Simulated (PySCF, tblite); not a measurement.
# C₅H₆ClGaN₂: geometry, infrared bands and NMR shifts

What infrared bands and NMR shifts should C₅H₆ClGaN₂ (`C#[C][Ga@-]([NH3+])([Cl])[C](=C)C#N`) show?

The runs use tblite 0.8.0 and PySCF 2.14.0, with density-fitted response routines of our own; the level of theory stands in each step. All values are computed, except where a source is named. Atoms are numbered from 0 throughout.

## (1) The starting structure

15 atoms, charge 0, multiplicity 1; geometry from: force field or distance geometry start.

Bonds of the start (Å): C0–C1 1.23, C1–Ga2 1.92, Ga2–N3 1.89, Ga2–Cl4 2.20, Ga2–C5 1.96, C5–C6 1.31, C5–C7 1.43, C7–N8 1.15, C0–H9 1.05, N3–H10 1.06, N3–H11 1.04, N3–H12 1.03, C6–H13 1.08, C6–H14 1.10.

## (2) Optimising the geometry with GFN2-xTB

The job: settings as JSON, then the geometry in Å.

```
{"job": {"kind": "relax", "xc": "GFN2-xTB", "basis": "xTB"}, "charge": 0, "multiplicity": 1}
C      2.950600     1.391400    -0.156400
C      1.924500     0.750600    -0.365000
Ga     0.328500    -0.290400    -0.635600
N      0.564900    -2.000000     0.146000
Cl    -0.004400    -0.593700    -2.787500
C     -1.268500     0.593800     0.082000
C     -1.452200     0.906900     1.340400
C     -2.314600     0.943200    -0.835100
N     -3.152800     1.193700    -1.574400
H      3.812900     1.961100     0.030900
H     -0.174300    -2.669600    -0.208200
H      0.402800    -1.942600     1.176700
H      1.519200    -2.352000    -0.003000
H     -0.751600     0.709200     2.141200
H     -2.389200     1.406500     1.626200
```

The run is started by

```console
OMP_NUM_THREADS=1 python probes_run.py task.json out
```

This one command runs all jobs of the session in turn.

Output:

```text
step      E/eV     max force
  0    -686.74277    3.119
  1    -686.86751    6.332
  2    -687.08441    2.036
  3    -687.19161    1.244
  4    -687.24846    0.655
  5    -687.29158    1.687
  6    -687.31265    2.198
  7    -687.35063    0.695
  8    -687.37010    0.369
  9    -687.37741    0.357
 10    -687.38184    0.193
 11    -687.38579    0.183
 12    -687.38915    0.202
 13    -687.39130    0.135
 14    -687.39333    0.185
 15    -687.39590    0.183
 16    -687.39861    0.161
 17    -687.40087    0.151
 18    -687.40275    0.145
 19    -687.40443    0.099
 20    -687.40574    0.082
 21    -687.40651    0.070
 22    -687.40701    0.067
 23    -687.40765    0.083
 24    -687.40872    0.105
 25    -687.41026    0.127
 26    -687.41184    0.113
 27    -687.41301    0.081
 28    -687.41384    0.078
 29    -687.41463    0.089
 30    -687.41540    0.078
 31    -687.41596    0.059
 32    -687.41636    0.059
 33    -687.41675    0.053
 34    -687.41723    0.062
 35    -687.41781    0.071
 36    -687.41846    0.093
 37    -687.41912    0.091
 38    -687.41977    0.066
 39    -687.42039    0.061
 40    -687.42098    0.061
 41    -687.42163    0.097
 42    -687.42241    0.103
 43    -687.42321    0.078
 44    -687.42383    0.057
 45    -687.42428    0.047
 46    -687.42476    0.070
 47    -687.42550    0.102
 48    -687.42658    0.116
 49    -687.42774    0.097
 50    -687.42863    0.082
 51    -687.42922    0.077
 52    -687.42969    0.083
 53    -687.43015    0.088
 54    -687.43062    0.144
 55    -687.43105    0.095
 56    -687.43161    0.061
 57    -687.43201    0.074
 58    -687.43303    0.125
 59    -687.43400    0.140
 60    -687.43492    0.111
 61    -687.43572    0.108
 62    -687.43657    0.097
 63    -687.43750    0.088
 64    -687.43818    0.065
 65    -687.43858    0.085
 66    -687.43886    0.066
 67    -687.43926    0.090
 68    -687.43994    0.154
 69    -687.44090    0.195
 70    -687.44207    0.207
 71    -687.44336    0.165
 72    -687.44474    0.101
 73    -687.44580    0.074
 74    -687.44616    0.179
 75    -687.44653    0.062
 76    -687.44674    0.056
 77    -687.44698    0.052
 78    -687.44720    0.069
 79    -687.44749    0.040
 80    -687.44781    0.053
 81    -687.44827    0.078
 82    -687.44896    0.088
 83    -687.44999    0.129
 84    -687.45108    0.111
 85    -687.45178    0.099
 86    -687.45214    0.057
 87    -687.45241    0.104
 88    -687.45280    0.090
 89    -687.45369    0.115
 90    -687.45457    0.178
 91    -687.45603    0.202
 92    -687.45750    0.224
 93    -687.45909    0.185
 94    -687.46064    0.219
 95    -687.46241    0.186
 96    -687.46293    0.334
 97    -687.46492    0.122
 98    -687.46562    0.064
 99    -687.46641    0.083
100    -687.46689    0.114
101    -687.46803    0.134
102    -687.46986    0.301
103    -687.47166    0.177
104    -687.47393    0.425
105    -687.47684    0.450
106    -687.47652    0.622
107    -687.47725    0.683
108    -687.48271    0.168
109    -687.48431    0.214
110    -687.48407    0.565
111    -687.48788    0.246
112    -687.48967    0.197
113    -687.49206    0.947
114    -687.49476    0.543
115    -687.49676    0.075
116    -687.49792    0.343
117    -687.49890    0.185
118    -687.50082    0.107
119    -687.50250    0.226
120    -687.50430    0.284
121    -687.50924    0.525
122    -687.51160    0.290
123    -687.51518    0.087
124    -687.51715    0.495
125    -687.51934    0.138
126    -687.52052    0.167
127    -687.52167    0.156
128    -687.52334    0.152
129    -687.52526    0.129
130    -687.52612    0.152
131    -687.52735    0.229
132    -687.52851    0.238
133    -687.52951    0.199
134    -687.53050    0.158
135    -687.53141    0.112
136    -687.53197    0.291
137    -687.53355    0.198
138    -687.53511    0.198
139    -687.53808    0.315
140    -687.53946    0.219
141    -687.54147    0.292
142    -687.54264    0.206
143    -687.54363    0.063
144    -687.54416    0.111
145    -687.54479    0.057
146    -687.54519    0.053
147    -687.54565    0.059
148    -687.54614    0.062
149    -687.54676    0.091
150    -687.54746    0.106
151    -687.54826    0.107
152    -687.54910    0.086
153    -687.54984    0.078
154    -687.55041    0.108
155    -687.55081    0.056
156    -687.55122    0.049
157    -687.55182    0.069
158    -687.55250    0.064
159    -687.55302    0.067
160    -687.55328    0.053
161    -687.55341    0.048
162    -687.55350    0.036
163    -687.55358    0.029
164    -687.55365    0.024
165    -687.55371    0.028
166    -687.55377    0.046
167    -687.55383    0.046
168    -687.55390    0.039
169    -687.55400    0.033
170    -687.55416    0.040
171    -687.55438    0.043
172    -687.55464    0.051
173    -687.55489    0.046
174    -687.55513    0.044
175    -687.55538    0.045
176    -687.55558    0.032
177    -687.55575    0.038
178    -687.55591    0.049
179    -687.55612    0.064
180    -687.55638    0.063
181    -687.55666    0.069
182    -687.55689    0.053
183    -687.55708    0.040
184    -687.55725    0.037
185    -687.55747    0.050
186    -687.55774    0.057
187    -687.55807    0.054
188    -687.55837    0.039
189    -687.55858    0.033
190    -687.55872    0.045
191    -687.55882    0.018
192    -687.55890    0.028
193    -687.55895    0.021
194    -687.55898    0.020
195    -687.55901    0.010
```

Hardware: 1 thread of Arm Neoverse N1, shared host.

Relaxation path: (not every step is listed)

```csv
step,energy from step 0 (eV),largest force (eV/Å)
0,0.0000,3.1189
1,-0.1247,6.3324
2,-0.3416,2.0356
3,-0.4488,1.2436
4,-0.5057,0.6552
5,-0.5488,1.6872
6,-0.5699,2.1976
7,-0.6079,0.6950
8,-0.6273,0.3693
26,-0.6691,0.1125
44,-0.6811,0.0566
62,-0.6938,0.0965
80,-0.7050,0.0527
98,-0.7228,0.0642
116,-0.7552,0.3435
134,-0.7877,0.1583
152,-0.8063,0.0862
170,-0.8114,0.0402
188,-0.8156,0.0392
190,-0.8160,0.0446
191,-0.8161,0.0185
192,-0.8161,0.0282
193,-0.8162,0.0209
194,-0.8162,0.0195
195,-0.8162,0.0099
```

Close pairs (by a distance rule), those that changed most:

```csv
bond,before (Å),after (Å),change (Å)
Ga2–N3,1.895,2.194,+0.299
Ga2–Cl4,2.199,2.091,-0.108
Ga2–C5,1.961,2.050,+0.089
C1–Ga2,1.925,1.964,+0.040
N3–H10,1.058,1.025,-0.034
C5–C7,1.434,1.401,-0.033
N3–H11,1.045,1.019,-0.026
C5–C6,1.310,1.334,+0.025
```

The final coordinates are the input of the step that follows.

## (3) Harmonic vibrations with GFN2-xTB

The job: settings as JSON, then the geometry in Å.

```
{"job": {"kind": "ir", "xc": "GFN2-xTB", "basis": "xTB"}, "charge": 0, "multiplicity": 1}
C      3.159050     0.938538     0.666763
C      2.132509     0.571064     0.149311
Ga     0.453174     0.116860    -0.762885
N      0.212457    -2.028100    -0.369571
Cl     0.438177     0.087916    -2.853482
C     -1.252768     0.768920     0.168997
C     -1.450328     1.950304     0.756861
C     -2.234756    -0.226424     0.079744
N     -2.882992    -1.172629    -0.045417
H      4.057896     1.238918     1.130907
H     -0.790107    -2.214715    -0.470656
H      0.495352    -2.330152     0.561461
H      0.709068    -2.596609    -1.055100
H     -0.653019     2.677890     0.818821
H     -2.398128     2.226208     1.202333
```

Output:

```text
mode    cm-1     km/mol
  1      28.1      4.24
  2      49.3      1.97
  3      64.6      1.45
  4      73.1      0.45
  5      97.6     10.77
  6     110.2     10.41
  7     119.3      1.46
  8     139.6      5.38
  9     177.8      3.80
 10     209.9     22.07
 11     228.1     24.34
 12     248.6     17.65
 13     278.8     16.81
 14     340.4     10.10
 15     379.6     10.48
 16     406.8      8.44
 17     431.1     35.80
 18     455.5    190.04
 19     482.9    138.45
 20     575.3     11.31
 21     674.1     39.03
 22     678.9     28.52
 23     720.3      0.15
 24     908.8     22.73
 25     922.5     25.70
 26    1119.7     16.97
 27    1232.0    282.19
 28    1401.1      3.01
 29    1470.5     45.14
 30    1473.7     46.42
 31    1631.3     10.03
 32    2145.8     15.66
 33    2303.5    273.92
 34    3033.6     29.33
 35    3065.5     18.75
 36    3263.7     39.16
 37    3318.7      0.88
 38    3348.3     33.77
 39    3365.2     14.39
```

Which atoms move in the most intense modes:

```csv
cm⁻¹,km/mol,atoms
456,190.0,"H12 23 %, Ga2 18 %, H11 14 %"
483,138.4,"H10 39 %, H12 18 %, Ga2 11 %, N3 10 %"
674,39.0,"H9 82 %, C0 17 %"
1232,282.2,"H10 32 %, H12 27 %, H11 26 %, N3 15 %"
1470,45.1,"H12 46 %, H10 39 %"
1474,46.4,"H11 53 %, H10 25 %, H12 17 %"
2304,273.9,"C7 60 %, N8 39 %"
3264,39.2,H10 94 %
```

## (4) Nuclear shieldings: PBE0/pcSseg-1

Same as in step 3 but for these lines:

```diff
@@ -1,2 +1,2 @@
-{"job": {"kind": "ir", "xc": "GFN2-xTB", "basis": "xTB"}, "charge": 0, "multiplicity": 1}
+{"job": {"kind": "nmr", "xc": "PBE0", "basis": "pcSseg-1"}, "charge": 0, "multiplicity": 1}
 C      3.159050     0.938538     0.666763
```

Level: GIAO PBE0/pcSseg-1 NMR shielding, non-relativistic, gas phase.

Output:

```text
coarse grid: 64704 points
cycle   1  E = -2687.5231455311  dE =  4.491e-01  |g| = 1.125e+00  |ddm| = 3.996e+00
cycle   2  E = -2687.3699639310  dE =  1.532e-01  |g| = 1.472e+00  |ddm| = 1.836e+00
cycle   3  E = -2687.6481192362  dE = -2.782e-01  |g| = 3.512e-01  |ddm| = 1.224e+00
cycle   4  E = -2687.6733885383  dE = -2.527e-02  |g| = 1.116e-01  |ddm| = 3.074e-01
cycle   5  E = -2687.6756578975  dE = -2.269e-03  |g| = 1.962e-02  |ddm| = 8.656e-02
cycle   6  E = -2687.6757279096  dE = -7.001e-05  |g| = 8.300e-03  |ddm| = 2.117e-02
cycle   7  E = -2687.6757420671  dE = -1.416e-05  |g| = 3.767e-03  |ddm| = 7.875e-03
cycle   8  E = -2687.6757454641  dE = -3.397e-06  |g| = 8.056e-04  |ddm| = 2.824e-03
final grid: 135296 points
cycle   9  E = -2687.6757999918  dE =  2.982e-07  |g| = 1.388e-03  |ddm| = 2.169e-03
cycle  10  E = -2687.6757986122  dE =  1.380e-06  |g| = 2.690e-03  |ddm| = 2.939e-03
cycle  11  E = -2687.6758004578  dE = -1.846e-06  |g| = 3.005e-04  |ddm| = 2.001e-03
cycle  12  E = -2687.6758004797  dE = -2.187e-08  |g| = 5.347e-05  |ddm| = 2.200e-04
cycle  13  E = -2687.6758004804  dE = -7.321e-10  |g| = 7.971e-06  |ddm| = 5.006e-05
converged SCF energy = -2687.6758004804

GIAO shielding tensors (ppm)
atom      isotropic    diamagn.    paramagn.     s11        s22        s33       span
  0 C       85.860     260.626    -174.765     -6.026      0.520    263.087    269.113
  1 C       93.208     265.850    -172.642     -8.894     -1.628    290.146    299.040
  2 Ga    1512.927    2637.708   -1124.780   1357.171   1522.215   1659.397    302.226
  3 N      231.271     319.480     -88.209    219.873    226.523    247.417     27.544
  4 Cl     999.388    1149.011    -149.623    920.783   1037.418   1039.963    119.180
  5 C       52.392     265.039    -212.647    -62.564     54.173    165.566    228.130
  6 C       33.180     249.917    -216.737    -97.378     31.473    165.444    262.822
  7 C       57.648     262.123    -204.475    -67.746    -51.275    291.966    359.712
  8 N      -54.146     341.648    -395.794   -177.215   -163.658    178.435    355.649
  9 H       30.100      33.298      -3.198     24.340     24.529     41.431     17.091
 10 H       27.395      32.166      -4.772     19.448     24.587     38.150     18.702
 11 H       29.660      31.034      -1.374     23.579     24.794     40.607     17.028
 12 H       29.670      28.841       0.829     23.318     26.277     39.416     16.098
 13 H       25.043      30.455      -5.412     20.850     23.667     30.612      9.762
 14 H       24.594      27.777      -3.183     20.365     23.899     29.518      9.153
```

Run time: 75 s. Hardware: 1 thread of Arm Neoverse N1, shared host; peak memory 0.96 GiB.

The references, computed at this level on geometries of the same kind, shield at (ppm): 1H TMS 31.72, 13C TMS 186.9, 15N NH3 267.7, 35Cl HCl 950. Their shielding less the atom's gives the shift. The references are single molecules in the gas phase, so shifts against H2O, NH3, PH3, H3PO4 or CFCl3 are not on the usual liquid scales and can be off by tens of ppm. Atoms listed in one row are averaged.

```csv
atoms,environment,σ (ppm),δ (ppm)
C6,terminal =CH2 carbon,33.2,153.7
C5,fully substituted alkene carbon,52.4,134.5
C7,nitrile carbon,57.6,129.3
C0,terminal alkyne carbon,85.9,101.1
C1,alkyne carbon,93.2,93.7
H14,hydrogen on a terminal =CH2 carbon,24.59,7.12
H13,hydrogen on a terminal =CH2 carbon,25.04,6.67
"H10, H11, H12",hydrogen on a donor nitrogen of a Lewis adduct,28.91,2.81
H9,hydrogen on a terminal alkyne carbon,30.10,1.62
Ga2,"Ga bonded to 2 C, Cl, N",1513,–
N8,nitrile nitrogen,-54.1,321.9
N3,donor nitrogen of a Lewis adduct,231.3,36.5
Cl4,chlorine bonded to Ga,999,-50
```

Charges from the same density, by scheme (e):

```csv
atoms,Mulliken,IAO,Hirshfeld,ESP fit
C0,-0.26,-0.21,-0.11,-0.34
C1,-0.25,-0.32,-0.22,-0.28
Ga2,1.24,0.75,0.41,0.68
N3,-0.52,-0.60,-0.17,-0.76
Cl4,-0.41,-0.33,-0.23,-0.32
C5,-0.62,-0.31,-0.11,-0.31
C6,-0.06,-0.23,-0.05,-0.33
C7,0.16,0.15,0.07,0.47
N8,-0.31,-0.30,-0.24,-0.53
```

Mayer bond orders: C0–C1 2.67, C1–Ga2 0.72, Ga2–N3 0.34, Ga2–Cl4 0.93, Ga2–C5 0.56, C5–C6 1.95, C5–C7 1.07, C7–N8 2.90.

## (5) What came out

| quantity | value |
| --- | --- |
| strongest single infrared mode (GFN2-xTB) | 1232 cm⁻¹, 282 km/mol |
| zero-point energy (GFN2-xTB) | 58.6 kcal/mol |
| 13C shifts against TMS (PBE0/pcSseg-1) | 153.7, 134.5, 129.3, 101.1, 93.7 ppm |
| 1H shifts against TMS (PBE0/pcSseg-1, means over atoms taken as alike) | 7.12, 6.67, 2.81, 1.62 ppm |
| 15N shifts against NH3 (PBE0/pcSseg-1) | 321.9, 36.5 ppm |
| 35Cl shifts against HCl (PBE0/pcSseg-1) | -50 ppm |
| shieldings of Ga (PBE0/pcSseg-1) | Ga2 1512.9 ppm |

In words: Relaxing lowered the energy by 0.816 eV in 195 steps; the close pair that moved most is Ga2–N3, from 1.895 to 2.194 Å. All 39 modes are real, so the xTB geometry is a minimum. The strongest single mode, at 1232 cm⁻¹, moves mainly H10, H12 and H11. Unscaled tight-binding wavenumbers are off by several per cent, some by more. Its intensities can rank the bands wrongly. The most deshielded carbon is C6 (terminal =CH2 carbon), at 153.7 ppm: the olefinic region. Spin-orbit coupling is left out, which matters for shieldings and couplings at and beside the heavy atoms.
